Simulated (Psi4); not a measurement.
# [SiCl3]+ (SMILES Cl[Si+](Cl)Cl) at CAM-B3LYP/6-31G(d) (spherical functions, sweep point 8)

What is the vertical ionisation energy of [SiCl3]+ at CAM-B3LYP/6-31G* (spherical functions, sweep point 8)? 

The results are computed with Psi4 1.11.

4 further runs of the same task are left out: 4 set aside as unsound or not needed. Runs told in other sessions of the task aren't counted.

## (1) Starting point

[SiCl3]+: 4 atoms, total charge +1, spin state singlet. As SMILES, `Cl[Si+](Cl)Cl`. The shape is that of a PBE0-D4/def2-TZVP optimisation.

Bond lengths: Cl1–Si2 1.947 Å, Si2–Cl3 1.947 Å, Si2–Cl4 1.947 Å. Angles: Cl1–Si2–Cl3 120.0°, Cl1–Si2–Cl4 120.0°, Cl3–Si2–Cl4 120.0°.

## (2) The energy at CAM-B3LYP/6-31G(d) (spherical functions, sweep point 8)

job.inp reads:

```
memory 1.6 GB

molecule {
  1 1
  Cl    -2.94041385    -1.17597657     1.87252962
  Si     0.00000000    -0.00018897    -0.00018897
  Cl     3.34859469    -1.26536061     0.84943189
  Cl    -0.40818084     2.44152615    -2.72177254
  units bohr
  symmetry c1
}

set {
  basis 6-31G*
  puream true
  scf_type pk
  dft_radial_points 250
  dft_spherical_points 1202
}

e_tot = energy("cam-b3lyp")
```

Launch:

```
$ psi4 -n 1 job.inp job.out
```

job.out, cut to the lines that bear on the results:

```text
[...]
  Running in c1 symmetry.
[...]
  Nuclear repulsion =  330.127151137488966
[...]
  Multiplicity = 1
[...]
  Nalpha       = 32
  Nbeta        = 32
[...]
    Number of basis functions: 72
[...]
   @RKS iter   1: -1669.80981044506802    5.85536e-01   3.42060e-03 DIIS/ADIIS
[...]
   @RKS iter   7: -1669.84958556781794   -1.24412e-08   1.79687e-07 DIIS
[...]
    Orbital Energies [Eh]
    ---------------------
    Doubly Occupied:
       1A   -101.859696     2A   -101.859694     3A   -101.859674
       4A    -66.582302     5A     -9.794243     6A     -9.794241
       7A     -9.794171     8A     -7.556716     9A     -7.556714
      10A     -7.556687    11A     -7.549786    12A     -7.549768
      13A     -7.549765    14A     -7.548137    15A     -7.548136
      16A     -7.548134    17A     -5.734851    18A     -4.096838
      19A     -4.092016    20A     -4.092016    21A     -1.213388
      22A     -1.169768    23A     -1.169766    24A     -0.843222
      25A     -0.742805    26A     -0.742803    27A     -0.697432
      28A     -0.657944    29A     -0.657943    30A     -0.644310
      31A     -0.644308    32A     -0.621128
[...]
  @RKS Final Energy: -1669.84958556781794
   => Energetics <=
    Nuclear Repulsion Energy =            330.1271511374889656
    One-Electron Energy =               -2949.3359861386297780
    Two-Electron Energy =                1030.1938966579566568
    DFT Exchange-Correlation Energy =     -80.8346472246337129
    Empirical Dispersion Energy =           0.0000000000000000
    VV10 Nonlocal Energy =                  0.0000000000000000
    Total Energy =                      -1669.8495855678179396
[...]
 Multipole Moments:
 ------------------------------------------------------------------------------------
     Multipole            Electronic (a.u.)      Nuclear  (a.u.)        Total (a.u.)
 ------------------------------------------------------------------------------------
 L = 1.  Multiply by 2.5417464519 to convert [e a0] to [Debye]
 Dipole X            :          0.0000171            0.0000000            0.0000171
 Dipole Y            :         -0.0000995           -0.0000794           -0.0001789
 Dipole Z            :         -0.0001129           -0.0000794           -0.0001923
 Magnitude           :                                                    0.0002632
[...]
```

It took 30 s on 1 thread of Intel Xeon Platinum 8259CL at 2.50GHz (Skylake/Cascade Lake), shared host; peak memory 1.2 GiB.

## (3) Doublet [SiCl3]2+

input.in reads:

```
memory 1600 MB

molecule m {
  2 2
  Cl    -2.94041385    -1.17597657     1.87252962
  Si     0.00000000    -0.00018897    -0.00018897
  Cl     3.34859469    -1.26536061     0.84943189
  Cl    -0.40818084     2.44152615    -2.72177254
  units bohr
  symmetry c1
}

set {
  basis 6-31G*
  reference uks
  puream true
  scf_type pk
  dft_radial_points 250
  dft_spherical_points 1202
  maxiter 100
}

energy("cam-b3lyp")
print_variables()
```

Launch:

```
$ psi4 -n 1 input.in input.out
```

input.out, cut to the lines that bear on the results:

```text
[...]
  Running in c1 symmetry.
[...]
  Nuclear repulsion =  330.127151137488966
[...]
  Multiplicity = 2
[...]
  Nalpha       = 32
  Nbeta        = 31
[...]
    Number of basis functions: 72
[...]
   @UKS iter   1: -1669.13933972676637    1.25601e+00   3.39608e-03 ADIIS/DIIS
[...]
   @UKS iter   8: -1669.18596047188589   -1.64193e-08   8.74971e-07 DIIS
[...]
   @S^2 Observed:                7.589645156E-01
[...]
  @UKS Final Energy: -1669.18596047188589
   => Energetics <=
    Nuclear Repulsion Energy =            330.1271511374889656
    One-Electron Energy =               -2933.2963000208828817
    Two-Electron Energy =                1014.5744146450242624
    DFT Exchange-Correlation Energy =     -80.5912262335160818
    Empirical Dispersion Energy =           0.0000000000000000
    VV10 Nonlocal Energy =                  0.0000000000000000
    Total Energy =                      -1669.1859604718858918
  UHF NO Occupations:
  HONO-2 :   30  A 1.9980370
  HONO-1 :   31  A 1.9980368
[...]
 Multipole Moments:
 ------------------------------------------------------------------------------------
     Multipole            Electronic (a.u.)      Nuclear  (a.u.)        Total (a.u.)
 ------------------------------------------------------------------------------------
 L = 1.  Multiply by 2.5417464519 to convert [e a0] to [Debye]
 Dipole X            :         -0.0001868            0.0000000           -0.0001868
 Dipole Y            :         -0.0001396           -0.0000794           -0.0002190
 Dipole Z            :          0.0000111           -0.0000794           -0.0000683
 Magnitude           :                                                    0.0002958
[...]
```

Wall time 51 s (1 thread of Intel Xeon Platinum 8259CL at 2.50GHz (Skylake/Cascade Lake), shared host); peak memory 1.2 GiB.

## (4) What came out

At CAM-B3LYP/6-31G* (spherical functions, sweep point 8):

```
                                             quantity           value
                       singlet [SiCl3]+: total energy  -1669.84959 Eh
                        singlet [SiCl3]+: HOMO energy       -16.90 eV
                        singlet [SiCl3]+: LUMO energy        -7.45 eV
                      singlet [SiCl3]+: HOMO–LUMO gap         9.45 eV
                      doublet [SiCl3]2+: total energy  -1669.18596 Eh
doublet [SiCl3]2+: HOMO energy (highest over α and β)       -23.20 eV
 doublet [SiCl3]2+: LUMO energy (lowest over α and β)       -19.21 eV
                              doublet [SiCl3]2+: ⟨S²⟩           0.759
 vertical ionisation energy (to the doublet dication)       18.058 eV
```

What this shows: The vertical ionisation energy comes to 18.06 eV (1742 kJ/mol). −ε(HOMO) before ionisation, 16.90 eV, is 1.16 eV below this ionisation energy.
